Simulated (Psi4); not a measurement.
**PBE/cc-pVDZ run of SiCNClF2 (SMILES N#C[Si](F)(F)Cl)**

Aim: the energy change on altering one bond length of SiCNClF2 at PBE/cc-pVDZ, from 2 runs. 

Program for the calculation: Psi4 1.11.

5 further runs of the same task are left out: 4 that didn't finish, 1 set aside as unsound or not needed.

## Step 1: The structure to begin with

SiCNClF2: 6 atoms, total charge 0, spin state singlet. As SMILES, `N#C[Si](F)(F)Cl`. Geometry: relaxed at PBE0-D4/def2-TZVP.

Bond lengths: N1–C2 1.150 Å, C2–Si3 1.827 Å, Si3–F4 1.567 Å, Si3–F5 1.567 Å, Si3–Cl6 1.998 Å. Angles: N1–C2–Si3 179.1°, C2–Si3–F4 108.2°, C2–Si3–F5 108.2°, C2–Si3–Cl6 110.3°, F4–Si3–F5 108.8°, F4–Si3–Cl6 110.6°, F5–Si3–Cl6 110.6°.

## Step 2: Energy and forces at PBE/cc-pVDZ

Input file input.dat:

```
memory 2200 mb

molecule {
  0 1
  N      1.925400    -1.092200     1.077400
  C      1.030100    -0.609300     0.540000
  Si    -0.394400     0.176700    -0.290300
  F     -1.487900    -0.920300    -0.527700
  F      0.087600     0.719200    -1.679000
  Cl    -1.118900     1.661900     0.833400
  units angstrom
  symmetry c1
  no_reorient
  no_com
}

set basis cc-pVDZ
set reference rks
set puream true
set e_convergence 1e-09
set d_convergence 1e-08
set scf_type pk
set dft_radial_points 99
set dft_spherical_points 590

E, wfn = gradient("pbe", return_wfn=True)
```

Run with:

```bash
$ psi4 -n 1 input.dat output.dat
```

output.dat:

```text
[...]
  Running in c1 symmetry.
[...]
  Nuclear repulsion =  351.977762816507550
[...]
  Multiplicity = 1
[...]
  Nalpha       = 31
  Nbeta        = 31
[...]
    Number of basis functions: 92
[...]
   @RKS iter   1: -1041.55776713293494   -1.56879e-01   7.27091e-03 DIIS/ADIIS
[...]
   @RKS iter  13: -1041.76112287609271   -1.81899e-12   8.03629e-09 DIIS
[...]
    Orbital Energies [Eh]
    ---------------------
    Doubly Occupied:
       1A   -100.716467     2A    -65.587438     3A    -24.316213
       4A    -24.316178     5A    -14.034229     6A     -9.947519
       7A     -9.219471     8A     -7.041427     9A     -7.033952
      10A     -7.033911    11A     -5.209790    12A     -3.622840
      13A     -3.621986    14A     -3.619962    15A     -1.153137
      16A     -1.132939    17A     -0.857319    18A     -0.807404
      19A     -0.580292    20A     -0.496810    21A     -0.477454
      22A     -0.459524    23A     -0.419205    24A     -0.411947
      25A     -0.400446    26A     -0.391975    27A     -0.350387
      28A     -0.341306    29A     -0.333126    30A     -0.331461
      31A     -0.325514
[...]
  @RKS Final Energy: -1041.76112287609271
   => Energetics <=
    Nuclear Repulsion Energy =            351.9777628165075498
    One-Electron Energy =               -2140.1412090755766258
    Two-Electron Energy =                 828.2898286047072816
    DFT Exchange-Correlation Energy =     -81.8875052217309332
    Empirical Dispersion Energy =           0.0000000000000000
    VV10 Nonlocal Energy =                  0.0000000000000000
    Total Energy =                      -1041.7611228760927133
[...]
 Multipole Moments:
 ------------------------------------------------------------------------------------
     Multipole            Electronic (a.u.)      Nuclear  (a.u.)        Total (a.u.)
 ------------------------------------------------------------------------------------
 L = 1.  Multiply by 2.5417464519 to convert [e a0] to [Debye]
 Dipole X            :         32.4886286          -33.0460187           -0.5573901
 Dipole Y            :        -32.8569868           33.2875257            0.4305389
 Dipole Z            :         -2.0873406            1.9371583           -0.1501823
 Magnitude           :                                                    0.7201404
[...]
  -Total Gradient:
     Atom            X                  Y                   Z
    ------   -----------------  -----------------  -----------------
       1       -0.045877211502     0.024837535765    -0.027410848473
       2        0.038203469119    -0.020820983717     0.022640933152
       3       -0.021342967839    -0.006482202761    -0.038654218649
       4        0.037658656561     0.037201918908     0.007783177907
       5       -0.016398643173    -0.019052314394     0.047355408709
       6        0.007714471468    -0.015618899797    -0.011679618470
[...]
```

Wall time 42 s (1 thread of Intel Xeon 6975P-C (Granite Rapids), shared host); peak memory 1.1 GiB.

## Step 3: The distorted shape

Input file job.inp:

```
memory 2200 mb

molecule {
  N      1.539796    -1.526205     2.188372
  C      0.644496    -1.043305     1.650972
  Si    -0.780004    -0.257305     0.820672
  F     -1.873504    -1.354305     0.583272
  F      0.087600     0.719200    -1.679000
  Cl    -1.504504     1.227895     1.944372
  units angstrom
  symmetry c1
}

set {
  basis cc-pVDZ
  puream true
  e_convergence 1e-09
  d_convergence 1e-08
  scf_type pk
  dft_radial_points 99
  dft_spherical_points 590
}

result, w = gradient('pbe', return_wfn=True)
```

Run with:

```bash
$ psi4 -n 1 job.inp job.out
```

job.out:

```text
[...]
  Running in c1 symmetry.
[...]
  Nuclear repulsion =  316.171380276584557
[...]
  Multiplicity = 1
[...]
  Nalpha       = 31
  Nbeta        = 31
[...]
    Number of basis functions: 92
[...]
   @RKS iter   1: -1041.24082853148911   -2.19893e-01   9.04171e-03 DIIS/ADIIS
[...]
   @RKS iter  19: -1041.59166333099620   -1.81899e-12   3.71940e-09 DIIS
[...]
    Orbital Energies [Eh]
    ---------------------
    Doubly Occupied:
       1A   -100.753412     2A    -65.623964     3A    -24.354225
       4A    -24.187507     5A    -14.063716     6A     -9.979435
       7A     -9.255749     8A     -7.078197     9A     -7.070413
      10A     -7.069760    11A     -5.242844    12A     -3.655859
      13A     -3.655439    14A     -3.653206    15A     -1.177693
      16A     -0.931872    17A     -0.885366    18A     -0.840204
      19A     -0.605136    20A     -0.515846    21A     -0.478583
      22A     -0.459332    23A     -0.431392    24A     -0.382790
      25A     -0.374457    26A     -0.364057    27A     -0.360804
      28A     -0.354279    29A     -0.285308    30A     -0.236141
      31A     -0.235980
[...]
  @RKS Final Energy: -1041.59166333099620
   => Energetics <=
    Nuclear Repulsion Energy =            316.1713802765845571
    One-Electron Energy =               -2068.3676159095475668
    Two-Electron Energy =                 792.3050718643722803
    DFT Exchange-Correlation Energy =     -81.7004995624056249
    Empirical Dispersion Energy =           0.0000000000000000
    VV10 Nonlocal Energy =                  0.0000000000000000
    Total Energy =                      -1041.5916633309961981
[...]
 Multipole Moments:
 ------------------------------------------------------------------------------------
     Multipole            Electronic (a.u.)      Nuclear  (a.u.)        Total (a.u.)
 ------------------------------------------------------------------------------------
 L = 1.  Multiply by 2.5417464519 to convert [e a0] to [Debye]
 Dipole X            :         -2.2259437            1.3070290           -0.9189147
 Dipole Y            :          0.7334829           -0.7501240           -0.0166411
 Dipole Z            :         -0.6348093            1.9091705            1.2743612
 Magnitude           :                                                    1.5712026
[...]
  -Total Gradient:
     Atom            X                  Y                   Z
    ------   -----------------  -----------------  -----------------
       1       -0.048732326859     0.026457291753    -0.029354662265
       2        0.041239452682    -0.025408793502     0.031292863197
       3       -0.050513981012    -0.041015065271     0.039245466502
       4        0.035439086564     0.035360123961     0.014679686747
       5        0.017814276662     0.019993565438    -0.050852985497
       6        0.004747798083    -0.015387510222    -0.005029746520
[...]
```

Wall time 40 s (1 thread of Intel Xeon 6975P-C (Granite Rapids), shared host); peak memory 1.1 GiB.

## Step 4: What came out

At PBE/cc-pVDZ:

| quantity | value |
| --- | --- |
| first shape: total energy | -1041.76112 Eh |
| first shape: dipole moment | 1.83 D |
| first shape: HOMO energy | -8.86 eV |
| first shape: LUMO energy | -2.10 eV |
| first shape: HOMO–LUMO gap | 6.75 eV |
| first shape: largest force on an atom | 3.030 eV/Å |
| distorted shape: total energy | -1041.59166 Eh |
| distorted shape: dipole moment | 3.99 D |
| distorted shape: HOMO energy | -6.42 eV |
| distorted shape: LUMO energy | -5.50 eV |
| distorted shape: HOMO–LUMO gap | 0.92 eV |
| distorted shape: largest force on an atom | 3.907 eV/Å |
| energy change with the Si3–F5 bond stretched from 1.567 to 2.820 Å | 4.611 eV |

What this shows: One bond (distorted shape) is far stretched, which a spin-restricted single reference describes badly; a broken-symmetry solution may lie lower. With the Si3–F5 bond stretched from 1.567 to 2.820 Å the energy rises by 4.61 eV (106 kcal/mol). The first shape isn't relaxed at this level, so the change isn't measured from a minimum. A restricted reference can't describe the breaking bond well at this length. The largest force (first shape) is 3.03 eV/Å: the shape isn't a stationary point for this species at this level.
